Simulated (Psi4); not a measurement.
# InCl2O (SMILES [O][In]([Cl])[Cl]) at UM06-2X/def2-SVPD (core potential), part 2 of 2

Psi4 1.11.

**3. The quartet: energy and gradient at UM06-2X/def2-SVPD (core potential)**

Input file cl2ino.json:

```json
{
 "schema_name": "qcschema_input",
 "schema_version": 1,
 "molecule": {
  "schema_name": "qcschema_molecule",
  "schema_version": 2,
  "symbols": ["O", "In", "Cl", "Cl"],
  "geometry": [1.14574095, 1.91618229, 3.15130729, 0.05990432, 0.03023562, 0.08579357, 1.40142089, -4.05346254, -0.46903002, -2.50218636, 1.99309414, -2.80662124],
  "molecular_charge": 0,
  "molecular_multiplicity": 4,
  "fix_symmetry": "c1"
 },
 "driver": "gradient",
 "model": {
  "method": "m06-2x",
  "basis": "def2-SVPD"
 },
 "keywords": {
  "reference": "uks",
  "puream": true,
  "e_convergence": 1e-09,
  "d_convergence": 1e-08,
  "scf_type": "pk",
  "dft_radial_points": 99,
  "dft_spherical_points": 590,
  "maxiter": 100
 }
}
```

Run with:

```
psi4 --qcschema cl2ino.json -n 1 --memory 2200MB
```

stdout:

```text
Psi4 1.11 release

gradient() will perform analytic gradient computation.

   => Loading Basis Set <=

    Name: DEF2-SVPD
    Role: ORBITAL
    Keyword: BASIS

    !!!  WARNING: ECP capability is in beta. Please check occupations closely.  !!!

         ---------------------------------------------------------
                                   SCF
                              UKS Reference
                        1 Threads,   2098 MiB Core
         ---------------------------------------------------------

  ==> Geometry <==

    Molecular point group: c1
    Full point group: C1

    Geometry (in Bohr), charge = 0, multiplicity = 4:

       Center              X                  Y                   Z               Mass
    ------------   -----------------  -----------------  -----------------  -----------------
         O            1.211880512505     2.105019265078     3.421591136179    15.994914619570
         IN           0.126043882505     0.219072595078     0.356077416179   114.903878776000
         CL           1.467560452505    -3.864625564922    -0.198746173821    34.968852682000
         CL          -2.436046797495     2.181931115078    -2.536337393821    34.968852682000

  Running in c1 symmetry.

  Rotational constants: A =      0.12034  B =      0.06013  C =      0.04009 [cm^-1]
  Rotational constants: A =   3607.79588  B =   1802.54845  C =   1201.99870 [MHz]
  Nuclear repulsion =  286.555074981075961

  Charge       = 0
  Multiplicity = 4
  Electrons    = 63
  Nalpha       = 33
  Nbeta        = 30

  ==> Algorithm <==

  SCF Algorithm Type is PK.
  DIIS enabled.
  MOM disabled.
  Fractional occupation disabled.
  Guess Type is SAD.
  Energy threshold   = 1.00e-09
  Density threshold  = 1.00e-08
  Integral threshold = 1.00e-12

  ==> Primary Basis <==

  Basis Set: DEF2-SVPD
    Blend: DEF2-SVPD
    Number of shells: 43
    Number of basis functions: 109
    Number of Cartesian functions: 118
    Spherical Harmonics?: true
    Max angular momentum: 2

  Core potential: DEF2-SVPD
    Number of shells: 4
    Number of ECP primitives: 18
    Number of ECP core electrons: 28
    Max angular momentum: 3

  ==> DFT Potential <==

   => LibXC <=

    Version 7.1.2

   => Composite Functional: M06-2X <=

    Deriv               =              1
    GGA                 =           TRUE
    Meta                =           TRUE

    Exchange Hybrid     =           TRUE
    MP2 Hybrid          =          FALSE

   => Exchange Functionals <=

    1.0000   XC_HYB_MGGA_X_M06_2X

   => Exact (HF) Exchange <=

    0.5400               HF

   => Correlation Functionals <=

    1.0000   XC_MGGA_C_M06_2X

   => LibXC Density Thresholds  <==

    XC_MGGA_C_M06_2X:  1.00E-12
    XC_HYB_MGGA_X_M06_2X:  1.00E-15

   => Molecular Quadrature <=

    Radial Scheme          =       TREUTLER
    Pruning Scheme         =           NONE
    Nuclear Scheme         =       TREUTLER

    Blocking Scheme        =         OCTREE
    BS radius alpha        =              1
    Pruning alpha          =              1
    Radial Points          =             99
    Spherical Points       =            590
    Total Points           =         225609
    Total Blocks           =           1804
    Max Points             =            256
    Max Functions          =            103
    Weights Tolerance      =       1.00E-15

  ==> Integral Setup <==

  Using in-core PK algorithm.
   Calculation information:
      Number of atoms:                   4
      Number of AO shells:              43
      Number of primitives:             82
      Number of atomic orbitals:       118
      Number of basis functions:       109

      Integral cutoff                 1.00e-12
      Number of threads:                 1

  Performing in-core PK
  Using 35946020 doubles for integral storage.
  We computed 395251 shell quartets total.
  Whereas there are 447931 unique shell quartets.

  ==> DiskJK: Disk-Based J/K Matrices <==

    J tasked:                  Yes
    K tasked:                  Yes
    wK tasked:                  No
    Memory [MiB]:             1076
    Schwarz Cutoff:          1E-12

  Cached 33.4% of DFT collocation blocks in 0.444 [GiB].

  Minimum eigenvalue in the overlap matrix is 1.6073300988E-03.
  Reciprocal condition number of the overlap matrix is 2.6712428641E-04.
    Using symmetric orthogonalization.

  ==> Pre-Iterations <==

  SCF Guess: Superposition of Atomic Densities via on-the-fly atomic UHF (no occupation information).

   -------------------------
    Irrep   Nso     Nmo
   -------------------------
     A        109     109
   -------------------------
    Total     109     109
   -------------------------

  ==> Iterations <==

                        Total Energy        Delta E     RMS |[F,P]|

   @UKS iter SAD: -1183.97171381216367   -1.18397e+03   0.00000e+00
   @UKS iter   1: -1184.22663187273497   -2.54918e-01   9.86882e-03 DIIS/ADIIS
   @UKS iter   2: -1176.10723413464962    8.11940e+00   2.10979e-02 DIIS/ADIIS
   @UKS iter   3: -1184.61106410254479   -8.50383e+00   5.79792e-03 DIIS/ADIIS
   @UKS iter   4: -1184.57552381885648    3.55403e-02   8.77039e-03 DIIS/ADIIS
   @UKS iter   5: -1184.88781366483613   -3.12290e-01   5.60294e-03 DIIS/ADIIS
   @UKS iter   6: -1185.03809219862137   -1.50279e-01   3.61712e-03 DIIS/ADIIS
   @UKS iter   7: -1185.11620129036760   -7.81091e-02   1.85138e-03 DIIS/ADIIS
   @UKS iter   8: -1185.14516947798597   -2.89682e-02   6.24641e-04 DIIS/ADIIS
   @UKS iter   9: -1185.14854101638048   -3.37154e-03   1.18299e-04 DIIS/ADIIS
   @UKS iter  10: -1185.14871647722407   -1.75461e-04   3.94819e-05 DIIS
   @UKS iter  11: -1185.14874075356124   -2.42763e-05   1.45755e-05 DIIS
   @UKS iter  12: -1185.14874832652504   -7.57296e-06   8.82966e-06 DIIS
   @UKS iter  13: -1185.14875342827577   -5.10175e-06   6.09292e-06 DIIS
   @UKS iter  14: -1185.14875757487744   -4.14660e-06   4.69894e-06 DIIS
   @UKS iter  15: -1185.14876106069255   -3.48582e-06   3.95059e-06 DIIS
   @UKS iter  16: -1185.14876430762661   -3.24693e-06   3.32413e-06 DIIS
   @UKS iter  17: -1185.14876814422792   -3.83660e-06   2.17953e-06 DIIS
   @UKS iter  18: -1185.14877019301889   -2.04879e-06   9.54422e-07 DIIS
   @UKS iter  19: -1185.14877045003050   -2.57012e-07   4.16774e-07 DIIS
   @UKS iter  20: -1185.14877046354582   -1.35153e-08   1.78441e-07 DIIS
   @UKS iter  21: -1185.14877046604761   -2.50179e-09   9.64078e-08 DIIS
   @UKS iter  22: -1185.14877046644506   -3.97449e-10   5.43420e-08 DIIS
   @UKS iter  23: -1185.14877046668153   -2.36469e-10   4.12075e-08 DIIS
   @UKS iter  24: -1185.14877046681249   -1.30967e-10   3.89486e-08 DIIS
   @UKS iter  25: -1185.14877046705601   -2.43517e-10   3.53058e-08 DIIS
   @UKS iter  26: -1185.14877046751167   -4.55657e-10   2.99991e-08 DIIS
   @UKS iter  27: -1185.14877046808169   -5.70026e-10   2.41394e-08 DIIS
   @UKS iter  28: -1185.14877046833453   -2.52840e-10   2.09334e-08 DIIS
   @UKS iter  29: -1185.14877046850461   -1.70076e-10   1.86370e-08 DIIS
   @UKS iter  30: -1185.14877046861852   -1.13914e-10   1.69625e-08 DIIS
   @UKS iter  31: -1185.14877046873517   -1.16643e-10   1.47515e-08 DIIS
   @UKS iter  32: -1185.14877046889023   -1.55069e-10   1.02651e-08 DIIS
   @UKS iter  33: -1185.14877046898960   -9.93623e-11   4.44320e-09 DIIS
  Energy and wave function converged.

  ==> Post-Iterations <==

   Electrons on quadrature grid:
      Nalpha   =   33.0000001279 ; deviation = 1.279e-07
      Nbeta    =   30.0000004743 ; deviation = 4.743e-07
      Ntotal   =   63.0000006023 ; deviation = 6.023e-07

   @Spin Contamination Metric:   1.410506792E-02
   @S^2 Expected:                3.750000000E+00
   @S^2 Observed:                3.764105068E+00
   @S   Expected:                1.500000000E+00
   @S   Observed:                1.500000000E+00

    Orbital Energies [Eh]
    ---------------------

    Alpha Occupied:

       1A   -102.627856     2A   -102.627841     3A    -19.907654
       4A     -9.795244     5A     -9.795235     6A     -7.522407
       7A     -7.522399     8A     -7.517097     9A     -7.517095
      10A     -7.516374    11A     -7.516368    12A     -4.931812
      13A     -3.310001    14A     -3.309011    15A     -3.305705
      16A     -1.283570    17A     -0.958359    18A     -0.954980
      19A     -0.934386    20A     -0.933696    21A     -0.927405
      22A     -0.878798    23A     -0.873668    24A     -0.680953
      25A     -0.678946    26A     -0.652485    27A     -0.482287
      28A     -0.431642    29A     -0.394460    30A     -0.390380
      31A     -0.381627    32A     -0.378900    33A     -0.210177

    Alpha Virtual:

      34A     -0.049801    35A      0.015933    36A      0.036049
      37A      0.038764    38A      0.072373    39A      0.075846
      40A      0.084300    41A      0.092887    42A      0.100581
      43A      0.115434    44A      0.118815    45A      0.126452
      46A      0.129765    47A      0.150828    48A      0.154785
      49A      0.183435    50A      0.190336    51A      0.192118
      52A      0.197721    53A      0.236146    54A      0.239514
      55A      0.246025    56A      0.272541    57A      0.284144
      58A      0.285914    59A      0.286000    60A      0.288064
      61A      0.292202    62A      0.304017    63A      0.316903
      64A      0.326010    65A      0.376881    66A      0.378111
      67A      0.411052    68A      0.453031    69A      0.471623
      70A      0.476312    71A      0.493573    72A      0.563883
      73A      0.564457    74A      0.627820    75A      0.632486
      76A      0.662809    77A      0.730713    78A      0.749945
      79A      0.886672    80A      0.916796    81A      1.036978
      82A      1.037795    83A      1.042447    84A      1.048814
      85A      1.049484    86A      1.051131    87A      1.053254
      88A      1.069337    89A      1.074589    90A      1.093198
      91A      1.103284    92A      1.108014    93A      1.122558
      94A      1.125396    95A      1.189330    96A      1.272256
      97A      1.328247    98A      1.441961    99A      1.445444
     100A      1.577354   101A      2.619209   102A      2.625040
     103A      2.664616   104A      2.688815   105A      2.732602
     106A     16.125971   107A     17.374969   108A     17.524059
     109A     61.024893

    Beta Occupied:

       1A   -102.625175     2A   -102.625161     3A    -19.865361
       4A     -9.794033     5A     -9.794026     6A     -7.516427
       7A     -7.516415     8A     -7.515563     9A     -7.515560
      10A     -7.515139    11A     -7.515137    12A     -4.926575
      13A     -3.305980    14A     -3.303715    15A     -3.302274
      16A     -1.112474    17A     -0.947881    18A     -0.944864
      19A     -0.925530    20A     -0.922286    21A     -0.919075
      22A     -0.867545    23A     -0.859919    24A     -0.572614
      25A     -0.454693    26A     -0.409702    27A     -0.388602
      28A     -0.381081    29A     -0.373657    30A     -0.373597

    Beta Virtual:

      31A     -0.249327    32A     -0.245896    33A     -0.086671
      34A     -0.046254    35A      0.002022    36A      0.026060
      37A      0.026329    38A      0.033214    39A      0.039981
      40A      0.050882    41A      0.059148    42A      0.087039
      43A      0.106183    44A      0.107982    45A      0.109678
      46A      0.130395    47A      0.140891    48A      0.145017
      49A      0.145157    50A      0.150731    51A      0.178501
      52A      0.187928    53A      0.199695    54A      0.216069
      55A      0.229050    56A      0.251764    57A      0.262244
      58A      0.280962    59A      0.281501    60A      0.282366
      61A      0.282790    62A      0.284702    63A      0.302021
      64A      0.325128    65A      0.358129    66A      0.361403
      67A      0.372461    68A      0.427575    69A      0.463498
      70A      0.465039    71A      0.488810    72A      0.553597
      73A      0.557777    74A      0.612272    75A      0.614136
      76A      0.635992    77A      0.729306    78A      0.739900
      79A      0.887724    80A      0.918294    81A      1.045081
      82A      1.048059    83A      1.050204    84A      1.053759
      85A      1.056303    86A      1.060951    87A      1.073112
      88A      1.077459    89A      1.085671    90A      1.102521
      91A      1.110927    92A      1.124657    93A      1.136831
      94A      1.148285    95A      1.194437    96A      1.295845
      97A      1.341886    98A      1.454107    99A      1.454861
     100A      1.605639   101A      2.734582   102A      2.738230
     103A      2.738833   104A      2.765384   105A      2.798429
     106A     16.131585   107A     17.377410   108A     17.526471
     109A     61.024931

    Final Occupation by Irrep:
              A
    DOCC [    30 ]
    SOCC [     3 ]
    NA   [    33 ]
    NB   [    30 ]

  @UKS Final Energy: -1185.14877046898960

   => Energetics <=

    Nuclear Repulsion Energy =            286.5550749810759612
    One-Electron Energy =               -2279.5510808862341037
    Two-Electron Energy =                 846.7979385235796599
    DFT Exchange-Correlation Energy =     -38.9507030874110427
    Empirical Dispersion Energy =           0.0000000000000000
    VV10 Nonlocal Energy =                  0.0000000000000000
    Total Energy =                      -1185.1487704689895963

  UHF NO Occupations:
  HONO-2 :   31  A 1.0000000
  HONO-1 :   32  A 1.0000000
  HONO-0 :   33  A 1.0000000
  LUNO+0 :   34  A 0.0027336
  LUNO+1 :   35  A 0.0021940
  LUNO+2 :   36  A 0.0008801
  LUNO+3 :   37  A 0.0007695

Computation Completed

Properties will be evaluated at   0.000000,   0.000000,   0.000000 [a0]

Properties computed using the SCF density matrix

 Multipole Moments:

 ------------------------------------------------------------------------------------
     Multipole            Electronic (a.u.)      Nuclear  (a.u.)        Total (a.u.)
 ------------------------------------------------------------------------------------

 L = 1.  Multiply by 2.5417464519 to convert [e a0] to [Debye]
 Dipole X            :          4.6276480           -4.1223022            0.5053458
 Dipole Y            :          8.0413727           -7.1651270            0.8762457
 Dipole Z            :         13.0685758          -11.6460658            1.4225100
 Magnitude           :                                                    1.7454843

 ------------------------------------------------------------------------------------

	total time  =        124 seconds =       2.07 minutes

         ------------------------------------------------------------
                                   SCF GRAD
         ------------------------------------------------------------

  ==> Geometry <==

    Molecular point group: c1
    Full point group: C1

    Geometry (in Bohr), charge = 0, multiplicity = 4:

       Center              X                  Y                   Z               Mass
    ------------   -----------------  -----------------  -----------------  -----------------
         O            1.211880512505     2.105019265078     3.421591136179    15.994914619570
         IN           0.126043882505     0.219072595078     0.356077416179   114.903878776000
         CL           1.467560452505    -3.864625564922    -0.198746173821    34.968852682000
         CL          -2.436046797495     2.181931115078    -2.536337393821    34.968852682000

  Nuclear repulsion =  286.555074981075961

  ==> Basis Set <==

  Basis Set: DEF2-SVPD
    Blend: DEF2-SVPD
    Number of shells: 43
    Number of basis functions: 109
    Number of Cartesian functions: 118
    Spherical Harmonics?: true
    Max angular momentum: 2

  Core potential: DEF2-SVPD
    Number of shells: 4
    Number of ECP primitives: 18
    Number of ECP core electrons: 28
    Max angular momentum: 3

  ==> DirectJKGrad: Integral-Direct SCF Gradients <==

    Gradient:                    1
    J tasked:                  Yes
    K tasked:                  Yes
    wK tasked:                  No
    Integrals threads:           1
    Schwarz Cutoff:          1E-12

  ==> DFT Potential <==

   => LibXC <=

    Version 7.1.2

   => Composite Functional: M06-2X <=

    Deriv               =              1
    GGA                 =           TRUE
    Meta                =           TRUE

    Exchange Hybrid     =           TRUE
    MP2 Hybrid          =          FALSE

   => Exchange Functionals <=

    1.0000   XC_HYB_MGGA_X_M06_2X

   => Exact (HF) Exchange <=

    0.5400               HF

   => Correlation Functionals <=

    1.0000   XC_MGGA_C_M06_2X

   => LibXC Density Thresholds  <==

    XC_MGGA_C_M06_2X:  1.00E-12
    XC_HYB_MGGA_X_M06_2X:  1.00E-15

   => Molecular Quadrature <=

    Radial Scheme          =       TREUTLER
    Pruning Scheme         =           NONE
    Nuclear Scheme         =       TREUTLER

    Blocking Scheme        =         OCTREE
    BS radius alpha        =              1
    Pruning alpha          =              1
    Radial Points          =             99
    Spherical Points       =            590
    Total Points           =         225609
    Total Blocks           =           1804
    Max Points             =            256
    Max Functions          =            103
    Weights Tolerance      =       1.00E-15

  -Total Gradient:
     Atom            X                  Y                   Z
    ------   -----------------  -----------------  -----------------
       1       -0.037177109279    -0.064538371954    -0.104875829493
       2        0.024160935044     0.041892898247     0.067988143301
       3       -0.015024219131     0.044581219273     0.005485607621
       4        0.027985976631    -0.022030710950     0.031247717769

	total time  =         15 seconds =       0.25 minutes

    Psi4 run time: 0:02:18.74
```

The result, in JSON:

```text
{
 "driver": "gradient",
 "model": {
  "method": "m06-2x",
  "basis": "def2-SVPD"
 },
 "success": true,
 "return_result": [-0.03717710927890539, -0.06453837195411725, -0.10487582949268043, 0.02416093504380587, 0.04189289824698875, 0.06798814330117728, -0.015024219131190963, 0.04458121927277857, 0.005485607620524221, 0.02798597663115109, -0.02203071095006945, 0.031247717768548497],
 "properties": {
  "calcinfo_nbasis": 109,
  "calcinfo_nmo": 109,
  "calcinfo_nalpha": 33,
  "calcinfo_nbeta": 30,
  "calcinfo_natom": 4,
  "nuclear_repulsion_energy": 286.55507498107596,
  "return_energy": -1185.1487704689896,
  "return_gradient": [-0.03717710927890539, -0.06453837195411725, -0.10487582949268043, 0.02416093504380587, 0.04189289824698875, 0.06798814330117728, -0.015024219131190963, 0.04458121927277857, 0.005485607620524221, 0.02798597663115109, -0.02203071095006945, 0.031247717768548497],
  "scf_one_electron_energy": -2279.551080886234,
  "scf_two_electron_energy": 846.7979385235797,
  "scf_xc_energy": -38.95070308741104,
  "scf_dipole_moment": [0.5053458050954838, 0.8762457043873084, 1.4225099653228757],
  "scf_total_energy": -1185.1487704689896,
  "scf_total_gradient": [-0.03717710927890539, -0.06453837195411725, -0.10487582949268043, 0.02416093504380587, 0.04189289824698875, 0.06798814330117728, -0.015024219131190963, 0.04458121927277857, 0.005485607620524221, 0.02798597663115109, -0.02203071095006945, 0.031247717768548497],
  "scf_iterations": 33
 }
}
```

Wall time 2.3 min (1 thread of Intel Xeon Platinum 8259CL at 2.50GHz (Skylake/Cascade Lake), shared host); peak memory 0.94 GiB.

**4. Results**

The summary covers parts 1 to 2.

Level: UM06-2X/def2-SVPD (core potential).

```
                                        quantity           value
                           doublet: total energy  -1185.33193 Eh
                          doublet: dipole moment          0.37 D
     doublet: HOMO energy (highest over α and β)       -10.86 eV
      doublet: LUMO energy (lowest over α and β)        -3.26 eV
                                   doublet: ⟨S²⟩           0.757
                           quartet: total energy  -1185.14877 Eh
                          quartet: dipole moment          4.44 D
     quartet: HOMO energy (highest over α and β)        -5.72 eV
                                   quartet: ⟨S²⟩           3.764
               quartet: largest force on an atom      6.615 eV/Å
vertical energy of the quartet above the doublet        4.984 eV
```

In words: At this shape the quartet lies 4.98 eV (115 kcal/mol) above the doublet.
